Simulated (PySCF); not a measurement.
# C5H11NO2: runs on many settings, part 2 of 2

PySCF 2.14.0. Atoms count from 0. The steps go on from the part before.

## (4) Spin-spin couplings: LC-wPBE/def2-SVP in acetonitrile

What the job is given:

```
{"job": {"kind": "j", "xc": "LC-wPBE", "basis": "def2-SVP", "solvent": "acetonitrile", "scf": {"guess": "huckel"}}, "charge": 0, "multiplicity": 1}
C      2.391547    -0.763396    -0.507694
O      1.445726    -1.245266     0.417893
C      0.941151    -0.237959     1.267092
C      0.094293     0.829635     0.559692
O      0.408975     2.005048     0.625875
N     -0.992542     0.407383    -0.116886
C     -1.856866     1.384800    -0.739986
C     -1.464338    -0.954326    -0.182131
H      1.955813    -0.008777    -1.171256
H      2.713648    -1.622166    -1.093050
H      3.254102    -0.323521     0.005656
H      0.337772    -0.747133     2.023927
H      1.763606     0.293943     1.765453
H     -1.426365     2.371195    -0.580479
H     -1.938013     1.189711    -1.811408
H     -2.853551     1.345711    -0.294736
H     -1.795479    -1.165267    -1.201126
H     -2.315039    -1.097837     0.492578
H     -0.674245    -1.652529     0.075030
```

Level: LC-wPBE/def2-SVP indirect spin-spin coupling, non-relativistic, IEF-PCM acetonitrile.

The log of the run:

```text
final grid: 148544 points
cycle   1  E = -398.8139849554  dE = -1.361e+00  |g| = 3.849e+00  |ddm| = 6.030e+00
cycle   2  E = -399.0928967909  dE = -2.789e-01  |g| = 3.659e+00  |ddm| = 5.483e+00
cycle   3  E = -401.7851791068  dE = -2.692e+00  |g| = 3.505e-01  |ddm| = 2.777e+00
cycle   4  E = -401.8085101232  dE = -2.333e-02  |g| = 2.200e-01  |ddm| = 5.398e-01
cycle   5  E = -401.8174995266  dE = -8.989e-03  |g| = 4.216e-02  |ddm| = 1.946e-01
cycle   6  E = -401.8179751251  dE = -4.756e-04  |g| = 1.546e-02  |ddm| = 5.887e-02
cycle   7  E = -401.8180677371  dE = -9.261e-05  |g| = 4.704e-03  |ddm| = 3.933e-02
cycle   8  E = -401.8180767806  dE = -9.043e-06  |g| = 2.334e-03  |ddm| = 1.041e-02
cycle   9  E = -401.8180789138  dE = -2.133e-06  |g| = 6.391e-04  |ddm| = 5.448e-03
cycle  10  E = -401.8180791503  dE = -2.364e-07  |g| = 2.324e-04  |ddm| = 2.023e-03
cycle  11  E = -401.8180791780  dE = -2.776e-08  |g| = 8.188e-05  |ddm| = 6.196e-04
cycle  12  E = -401.8180791823  dE = -4.279e-09  |g| = 3.876e-05  |ddm| = 2.565e-04
cycle  13  E = -401.8180791831  dE = -8.077e-10  |g| = 1.291e-05  |ddm| = 1.082e-04
converged SCF energy = -401.8180791831

Indirect spin-spin couplings (Hz)
  i      j    bonds     total        FC       PSO       DSO        SD
  0 C    1 O    1     18.284    19.720    -1.313    -0.124         -
  0 C    2 C    2     -2.343    -2.101    -0.228    -0.014         -
  0 C    3 C    3      0.772     0.747    -0.032     0.057         -
  0 C    8 H    1    173.237   172.339     0.023     0.875         -
  0 C    9 H    1    189.757   188.975     0.001     0.782         -
  0 C   10 H    1    173.795   172.937     0.038     0.820         -
  0 C   11 H    3     10.420    10.636     0.374    -0.591         -
  0 C   12 H    3      2.650     2.598    -0.002     0.053         -
  1 O    2 C    1     19.554    20.699    -0.994    -0.150         -
  1 O    3 C    2     -1.570    -1.972     0.442    -0.040         -
  1 O    5 N    3     -0.296    -0.221    -0.062     0.008    -0.021
  1 O    7 C    4     -5.985    -5.987     0.032    -0.029         -
  1 O    8 H    2     -2.311    -1.813    -0.595     0.097         -
  1 O    9 H    2    -11.576   -10.891    -0.741     0.056         -
  1 O   10 H    2     -2.347    -1.838    -0.628     0.119         -
  1 O   11 H    2     -9.293    -8.607    -0.688     0.002         -
  1 O   12 H    2     -1.767    -1.207    -0.635     0.075         -
  1 O   15 H    5     -0.412    -0.449    -0.097     0.134         -
  1 O   16 H    5      0.153     0.123     0.004     0.026         -
  1 O   17 H    5      0.170     0.161    -0.062     0.071         -
  1 O   18 H    5      2.408     2.342     0.482    -0.416         -
  2 C    3 C    1    116.929   117.359    -0.797     0.367         -
  2 C    4 O    2    -10.991   -11.252     0.254     0.007         -
  2 C    5 N    2    -11.659   -11.749     0.094    -0.022     0.019
  2 C    6 C    3      1.720     1.725     0.067    -0.071         -
  2 C    7 C    3      0.665     0.669    -0.048     0.044         -
  2 C    8 H    3      1.299     1.335    -0.085     0.049         -
  2 C    9 H    3     11.587    11.820     0.329    -0.562         -
  2 C   10 H    3      1.477     1.487    -0.058     0.048         -
  2 C   11 H    1    179.572   178.614    -0.176     1.134         -
  2 C   12 H    1    175.169   174.248    -0.230     1.151         -
  2 C   13 H    4     -0.633    -0.556     0.174    -0.251         -
  2 C   14 H    4     -0.250    -0.176     0.206    -0.280         -
  2 C   15 H    4     -0.634    -0.568     0.181    -0.248         -
  2 C   16 H    4     -0.290    -0.211     0.174    -0.253         -
  2 C   17 H    4     -0.426    -0.404     0.025    -0.048         -
  3 C    4 O    1     10.271    -1.510    11.917    -0.135         -
  3 C    5 N    1    -47.732   -51.027     3.578    -0.162    -0.120
  3 C    6 C    2      1.442     1.653    -0.213     0.002         -
  3 C    7 C    2      2.040     2.262    -0.226     0.004         -
  3 C    8 H    4      0.602     0.314    -0.287     0.576         -
  3 C    9 H    4     -0.398    -0.358     0.167    -0.207         -
  3 C   10 H    4      0.663     0.638    -0.006     0.031         -
  3 C   11 H    2     -7.393    -7.576    -0.067     0.250         -
  3 C   12 H    2     -5.495    -5.459    -0.285     0.249         -
  3 C   13 H    3      3.852     4.244    -0.592     0.199         -
  3 C   14 H    3      2.985     3.183     0.106    -0.305         -
  3 C   15 H    3      2.616     2.800     0.095    -0.279         -
  3 C   16 H    3      4.943     5.135     0.148    -0.340         -
  3 C   17 H    3      0.853     0.994     0.020    -0.161         -
  3 C   18 H    3      3.319     3.489    -0.424     0.254         -
  4 O    5 N    2      3.925     5.424    -2.589    -0.008     1.098
  4 O    6 C    3     -4.165    -4.603     0.442    -0.005         -
  4 O    7 C    3      0.521     0.250     0.209     0.062         -
  4 O    8 H    5     -0.479    -0.323    -0.056    -0.100         -
  4 O   11 H    3     -2.323    -2.393    -0.137     0.206         -
  4 O   12 H    3     -1.273    -1.380     0.181    -0.074         -
  4 O   13 H    4      1.228     1.038     0.465    -0.275         -
  4 O   14 H    4     -0.600    -0.837     0.094     0.143         -
  4 O   15 H    4     -0.760    -0.986     0.088     0.138         -
  4 O   16 H    4     -1.012    -1.208    -0.025     0.221         -
  4 O   17 H    4     -1.720    -1.891    -0.027     0.198         -
  4 O   18 H    4      0.303    -0.134     0.229     0.207         -
  5 N    6 C    1    -31.700   -30.974    -0.042    -0.116    -0.568
  5 N    7 C    1    -31.494   -30.618    -0.183    -0.119    -0.575
  5 N   11 H    3     -0.006     0.001     0.035    -0.043     0.001
  5 N   12 H    3     -2.545    -2.594    -0.101     0.155    -0.005
  5 N   13 H    2      2.984     3.211    -0.201    -0.021    -0.005
  5 N   14 H    2      2.006     2.118    -0.113    -0.002     0.004
  5 N   15 H    2      2.482     2.597    -0.130     0.001     0.014
  5 N   16 H    2      2.469     2.625    -0.135    -0.016    -0.005
  5 N   17 H    2      2.865     2.948    -0.104    -0.003     0.024
  5 N   18 H    2      2.925     3.059    -0.088    -0.028    -0.019
  6 C    7 C    2      2.017     2.218    -0.186    -0.015         -
  6 C   11 H    4     -0.432    -0.346     0.179    -0.266         -
  6 C   12 H    4      0.796     0.923     0.220    -0.347         -
  6 C   13 H    1    173.468   172.335     0.266     0.867         -
  6 C   14 H    1    172.759   171.587     0.363     0.809         -
  6 C   15 H    1    171.045   169.857     0.378     0.809         -
  6 C   16 H    3      2.490     2.464    -0.056     0.082         -
  6 C   17 H    3      0.377     0.421     0.041    -0.085         -
  6 C   18 H    3      7.223     7.408     0.296    -0.482         -
  7 C   11 H    4      0.261     0.157    -0.127     0.230         -
  7 C   13 H    3      7.275     7.469     0.318    -0.512         -
  7 C   14 H    3      1.038     1.046     0.020    -0.028         -
  7 C   15 H    3      1.512     1.509    -0.008     0.012         -
  7 C   16 H    1    171.896   170.699     0.362     0.835         -
  7 C   17 H    1    168.584   167.383     0.372     0.830         -
  7 C   18 H    1    176.928   175.813     0.181     0.934         -
  8 H    9 H    2    -12.601   -12.031     1.787    -2.357         -
  8 H   10 H    2    -10.492   -10.025     1.663    -2.130         -
  8 H   11 H    4     -1.188    -0.545     1.302    -1.945         -
  8 H   12 H    4      0.556     0.668     0.269    -0.381         -
  8 H   15 H    7     -0.249    -0.018     0.522    -0.753         -
  8 H   17 H    7     -0.312    -0.012     0.677    -0.977         -
  9 H   10 H    2    -12.712   -12.088     1.884    -2.509         -
  9 H   11 H    4     -0.387     0.218     1.383    -1.988         -
  9 H   12 H    4     -0.933    -0.355     1.190    -1.767         -
  9 H   13 H    7     -0.254    -0.000     0.544    -0.797         -
  9 H   15 H    7     -0.283    -0.000     0.653    -0.937         -
  9 H   17 H    7     -0.302    -0.008     0.674    -0.968         -
 10 H   11 H    4     -0.784    -0.246     1.101    -1.639         -
 10 H   12 H    4      0.662     0.075    -1.225     1.812         -
 10 H   13 H    7     -0.201    -0.001     0.413    -0.613         -
 10 H   14 H    7     -0.220    -0.004     0.468    -0.684         -
 10 H   15 H    7     -0.314    -0.005     0.712    -1.021         -
 10 H   16 H    7     -0.321     0.002     0.719    -1.041         -
 10 H   17 H    7     -0.411    -0.043     0.854    -1.223         -
 10 H   18 H    7     -0.523    -0.175     0.740    -1.087         -
 11 H   12 H    2    -14.012   -13.680     1.363    -1.695         -
 11 H   13 H    5     -0.316     0.033     0.746    -1.095         -
 11 H   14 H    5      0.219     0.594     0.896    -1.271         -
 11 H   15 H    5      0.182     0.352     0.384    -0.554         -
 11 H   16 H    5     -0.521    -0.194     0.820    -1.147         -
 11 H   17 H    5      0.327     0.078    -0.544     0.792         -
 11 H   18 H    5      0.624    -0.078    -1.501     2.203         -
 12 H   13 H    5     -0.298     0.037     0.688    -1.022         -
 12 H   14 H    5     -0.178     0.238     0.906    -1.321         -
 12 H   15 H    5     -0.426    -0.038     0.843    -1.231         -
 12 H   16 H    5     -0.453     0.054     1.133    -1.640         -
 12 H   17 H    5     -0.388     0.010     0.889    -1.287         -
 12 H   18 H    5     -0.354     0.070     0.875    -1.300         -
 13 H   14 H    2    -14.098   -13.590     1.761    -2.269         -
 13 H   15 H    2    -14.231   -13.727     1.757    -2.261         -
 13 H   16 H    4     -0.181     0.329     1.157    -1.667         -
 13 H   17 H    4     -0.736    -0.242     1.103    -1.597         -
 13 H   18 H    4      1.365     1.924     1.333    -1.893         -
 14 H   15 H    2    -13.116   -12.618     1.887    -2.385         -
 14 H   17 H    4     -0.416    -0.091     0.714    -1.039         -
 14 H   18 H    4     -0.402     0.015     0.921    -1.338         -
 15 H   17 H    4     -0.378    -0.683    -0.768     1.074         -
 15 H   18 H    4     -0.765    -0.256     1.169    -1.678         -
 16 H   17 H    2    -13.423   -12.970     1.792    -2.245         -
 16 H   18 H    2    -15.004   -14.597     1.571    -1.978         -
 17 H   18 H    2    -13.441   -13.015     1.660    -2.086         -
```

Wall time 37 s (1 thread of Arm Neoverse V2, shared host); peak memory 0.89 GiB.

The basis is not made for couplings: without tight functions at the nuclei these values are rough.

Couplings of 1 Hz or more, nine at most for each number of bonds, with means over like pairs (isotopes 13C, 1H, 15N, 17O):

```csv
pair,bonds,J (Hz),Fermi contact (Hz),dihedral (°)
C0–H8,1,178.9,178.1,–
C2–H11,1,177.4,176.4,–
C7–H16,1,172.5,171.3,–
C6–H13,1,172.4,171.3,–
C2–C3,1,116.9,117.4,–
C3–N5,1,-47.7,-51.0,–
N5–C6,1,-31.7,-31.0,–
N5–C7,1,-31.5,-30.6,–
O1–C2,1,19.6,20.7,–
H11–H12,2,-14.0,-13.7,–
H16–H17,2,-14.0,-13.5,–
H13–H14,2,-13.8,-13.3,–
H8–H9,2,-11.9,-11.4,–
C2–N5,2,-11.7,-11.7,–
C2–O4,2,-11.0,-11.3,–
C3–H11,2,-6.4,-6.5,–
O1–H11,2,-5.5,-4.9,–
O1–H8,2,-5.4,-4.8,–
C0–H11,3,6.5,6.6,–
C2–H8,3,4.8,4.9,–
O4–C6,3,-4.2,-4.6,-3
C6–H16,3,3.4,3.4,–
C7–H13,3,3.3,3.3,–
C3–H13,3,3.2,3.4,–
C3–H16,3,3.0,3.2,–
O4–H11,3,-1.8,-1.9,–
C2–C6,3,1.7,1.7,177
O1–C7,4,-6.0,-6.0,–
```

The spin-dipole term was solved for some atoms only; pairs without it lack that part.

The response was solved for the nuclei of C, H, N alone, so couplings that need other nuclei can be missing.

Quadrupole couplings from the field gradients of the same density:

```csv
atom,isotope,eQq/h (MHz),η
O1,17O,-11.1,1.00
O4,17O,9.138,0.20
N5,14N,-4.559,0.00
```

Shifts (PBE0/pcSseg-1, scaled to CDCl3) and these couplings together give the proton spectrum at 300 MHz below.

1H NMR δ 4.06 (s, 2H), 3.41 (s, 3H), 3.21 (s, 3H), 3.01 (s, 3H).

## (5) TDDFT and polarisability: BHandHLYP/pcSseg-0

The job, as its differences from that of step 4:

```diff
@@ -1,2 +1,2 @@
-{"job": {"kind": "j", "xc": "LC-wPBE", "basis": "def2-SVP", "solvent": "acetonitrile", "scf": {"guess": "huckel"}}, "charge": 0, "multiplicity": 1}
+{"job": {"kind": "uv", "xc": "BHandHLYP", "basis": "pcSseg-0", "nstates": 6, "ntriplets": 2, "tda": true, "grid": 0, "scf": {"max_cycle": 70}}, "charge": 0, "multiplicity": 3}
 C      2.391547    -0.763396    -0.507694
```

With the program's defaults for keys left out, this is: BHandHLYP/pcSseg-0.

The log of the run:

```text
NotImplementedError: this response code serves closed shells only; the SCF ended at -401.00290011 Eh with <S^2> = 2.0093
```

Wall time 5.1 s (1 thread of Arm Neoverse V2, shared host); peak memory 0.7 GiB.

Diagnosis: The input makes an open shell, and this response code serves closed shells alone. The remedy is to restore the closed-shell charge and spin, or use an unrestricted response code.

## (6) NMR shieldings: PBE0/STO-3G

The job, as its differences from that of step 5:

```diff
@@ -1,2 +1,2 @@
-{"job": {"kind": "uv", "xc": "BHandHLYP", "basis": "pcSseg-0", "nstates": 6, "ntriplets": 2, "tda": true, "grid": 0, "scf": {"max_cycle": 70}}, "charge": 0, "multiplicity": 3}
+{"job": {"kind": "nmr", "xc": "PBE0", "basis": "STO-3G", "pop": false, "scf": {"damp": 0.1}, "grid": 3}, "charge": 0, "multiplicity": 1}
 C      2.391547    -0.763396    -0.507694
```

With the program's defaults for keys left out, this is: GIAO PBE0/STO-3G NMR shielding, non-relativistic, gas phase.

The log of the run:

```text
damping 0.10 in the first 6 cycles
final grid: 220544 points
cycle   1  E = -396.5411410830  dE =  1.417e+00  |g| = 7.570e-01  |ddm| = 5.486e+00
cycle   2  E = -396.1780369055  dE =  3.631e-01  |g| = 1.474e+00  |ddm| = 2.675e+00
cycle   3  E = -396.0994106740  dE =  7.863e-02  |g| = 1.309e+00  |ddm| = 3.422e+00
cycle   4  E = -394.0195299340  dE =  2.080e+00  |g| = 3.077e+00  |ddm| = 5.860e+00
cycle   5  E = -394.4013778107  dE = -3.818e-01  |g| = 2.421e+00  |ddm| = 6.751e+00
cycle   6  E = -382.0135871098  dE =  1.239e+01  |g| = 4.332e+00  |ddm| = 1.027e+01
cycle   7  E = -363.9403554022  dE =  1.807e+01  |g| = 4.941e+00  |ddm| = 1.701e+01
cycle   8  E = -362.1234527485  dE =  1.817e+00  |g| = 6.115e+00  |ddm| = 1.988e+01
cycle   9  E = -395.9316196875  dE = -3.381e+01  |g| = 1.524e+00  |ddm| = 1.409e+01
cycle  10  E = -394.4233027640  dE =  1.508e+00  |g| = 1.983e+00  |ddm| = 4.010e+00
cycle  11  E = -396.5894563125  dE = -2.166e+00  |g| = 6.882e-01  |ddm| = 3.591e+00
cycle  12  E = -396.6975970661  dE = -1.081e-01  |g| = 3.777e-01  |ddm| = 6.169e-01
cycle  13  E = -396.7255416888  dE = -2.794e-02  |g| = 2.464e-01  |ddm| = 2.966e-01
cycle  14  E = -396.7439845183  dE = -1.844e-02  |g| = 8.885e-02  |ddm| = 2.841e-01
cycle  15  E = -396.7465137579  dE = -2.529e-03  |g| = 2.612e-02  |ddm| = 1.401e-01
cycle  16  E = -396.7467052040  dE = -1.914e-04  |g| = 1.027e-02  |ddm| = 3.308e-02
cycle  17  E = -396.7467414553  dE = -3.625e-05  |g| = 1.613e-03  |ddm| = 1.736e-02
cycle  18  E = -396.7467422044  dE = -7.491e-07  |g| = 5.437e-04  |ddm| = 2.773e-03
cycle  19  E = -396.7467422890  dE = -8.462e-08  |g| = 6.217e-05  |ddm| = 7.309e-04
cycle  20  E = -396.7467422901  dE = -1.117e-09  |g| = 1.910e-05  |ddm| = 9.971e-05
cycle  21  E = -396.7467422902  dE = -1.049e-10  |g| = 5.397e-06  |ddm| = 2.897e-05
converged SCF energy = -396.7467422902

GIAO shielding tensors (ppm)
atom      isotropic    diamagn.    paramagn.     s11        s22        s33       span
  0 C      186.215     247.145     -60.929    161.290    165.989    231.367     70.077
  1 O      361.454     374.598     -13.144    334.564    356.978    392.818     58.254
  2 C      176.560     248.224     -71.664    152.882    168.633    208.167     55.284
  3 C      125.916     258.399    -132.483     36.819    164.000    176.927    140.108
  4 O      -69.258     386.270    -455.528   -527.065   -116.882    436.173    963.237
  5 N      245.490     313.529     -68.039    171.653    254.899    309.920    138.267
  6 C      201.121     244.924     -43.803    179.664    192.379    231.318     51.654
  7 C      199.797     246.840     -47.042    183.099    186.443    229.849     46.750
  8 H       31.463      33.174      -1.711     26.585     31.902     35.900      9.314
  9 H       30.750      29.686       1.064     26.311     27.429     38.511     12.201
 10 H       31.253      30.078       1.175     27.319     28.456     37.985     10.666
 11 H       30.059      31.834      -1.775     26.183     28.409     35.584      9.400
 12 H       30.492      31.641      -1.149     26.208     28.735     36.532     10.325
 13 H       29.644      30.610      -0.966     23.002     28.823     37.105     14.103
 14 H       31.146      30.707       0.439     26.138     28.381     38.917     12.779
 15 H       31.130      29.799       1.330     25.904     28.327     39.158     13.255
 16 H       30.911      31.703      -0.792     26.106     28.194     38.434     12.327
 17 H       30.914      31.112      -0.198     26.452     27.302     38.989     12.537
 18 H       29.753      32.586      -2.833     22.808     31.375     35.075     12.267
```

It took 9.8 s on 1 thread of Arm Neoverse V2, shared host; peak memory 0.7 GiB.

This run: δ C3 110.3, C2 59.6, C0 50.0, C7 36.4, H11 2.74, H16 2.49 ppm (means over like atoms).

## (7) Comparing the runs: NMR shifts

Shifts (ppm) of some atoms, chosen among heavy atoms and hydrogens apart, means over like atoms, with basis size and wall time:

```csv
run,C3,C2,H11,H8,O4,O1,N5,functions,time
PBE0/pcSseg-1,170.4,78.4,4.20,3.51,438.6,28.1,121.1,191,31 s
PBE0/STO-3G,110.3,59.6,2.74,1.86,412.8,-18.0,51.0,51,9.8 s
```

## (8) What came out

The summary covers parts 1 to 2.

| quantity | value |
| --- | --- |
| 13C shifts against TMS (PBE0/pcSseg-1) | 170.4, 78.4, 59.9, 36.3, 35.2 ppm |
| 1H shifts against TMS (PBE0/pcSseg-1, means over atoms taken as alike) | 4.20, 3.51, 3.29, 3.08 ppm |
| 17O shifts against H2O (PBE0/pcSseg-1) | 438.6, 28.1 ppm |
| 15N shifts against NH3 (PBE0/pcSseg-1) | 121.1 ppm |
| surface potential, least and greatest | -2.02 V and 0.91 V |
| lowest singlet (PBE0/def2-SVPD) | 5.34 eV (232 nm), f = 0.001 |
| brightest single state of those computed | state 4, 6.60 eV, f = 0.168 |
| lowest triplet | 4.79 eV |
| largest coupling of the table (LC-wPBE/def2-SVP) | 1J(C,H) C0–H8, 178.9 Hz |
| range of the shift of N5 | 51.0 to 121.1 ppm |
| property runs in this session | 5, of which 1 failed and 1 gave unsound results |

**Reading.** Single values in the summary come from the first run of each kind that ended normally (PBE0/pcSseg-1; PBE0/def2-SVPD; LC-wPBE/def2-SVP), which need not be the best level. C3 (amide carbonyl carbon) lies farthest downfield among carbon, at 170.4 ppm; it is a carbonyl in resonance with an O or N lone pair, the region of acids, esters and amides. The most deshielded hydrogen is H11, H12 (mean) (hydrogen on an sp3 CH2 bonded to O, α to a carbonyl), at 4.20 ppm: its carbon carries O, an electronegative neighbour. At PBE0/pcSseg-1: The widest tensor belongs to O4: span 724 ppm, with a paramagnetic part of -505 ppm. The first singlet state (HOMO→LUMO 0.57, HOMO−1→LUMO 0.31) lies at 5.34 eV and is weak; of the 6 states computed, the strongest absorption comes from states 3 to 4 together at 6.60 eV. The lowest triplet lies 0.56 eV below the lowest singlet (triplets in Tamm-Dancoff, singlets in full TDDFT). Of the pairs tabulated at LC-wPBE/def2-SVP, C0–H8 (mean over like pairs) couples most strongly (178.9 Hz; Fermi contact 178.1 Hz). Couplings across rotatable bonds belong to this one conformer; where others are populated, the observed values are averages. In ppm, N5 moves most: its shift spreads over 70.1 ppm, from 51.0 (PBE0/STO-3G) to 121.1 (PBE0/pcSseg-1). A minimal basis is unusable for shieldings, so that end is no result. Couplings from bases without tight functions are rough.
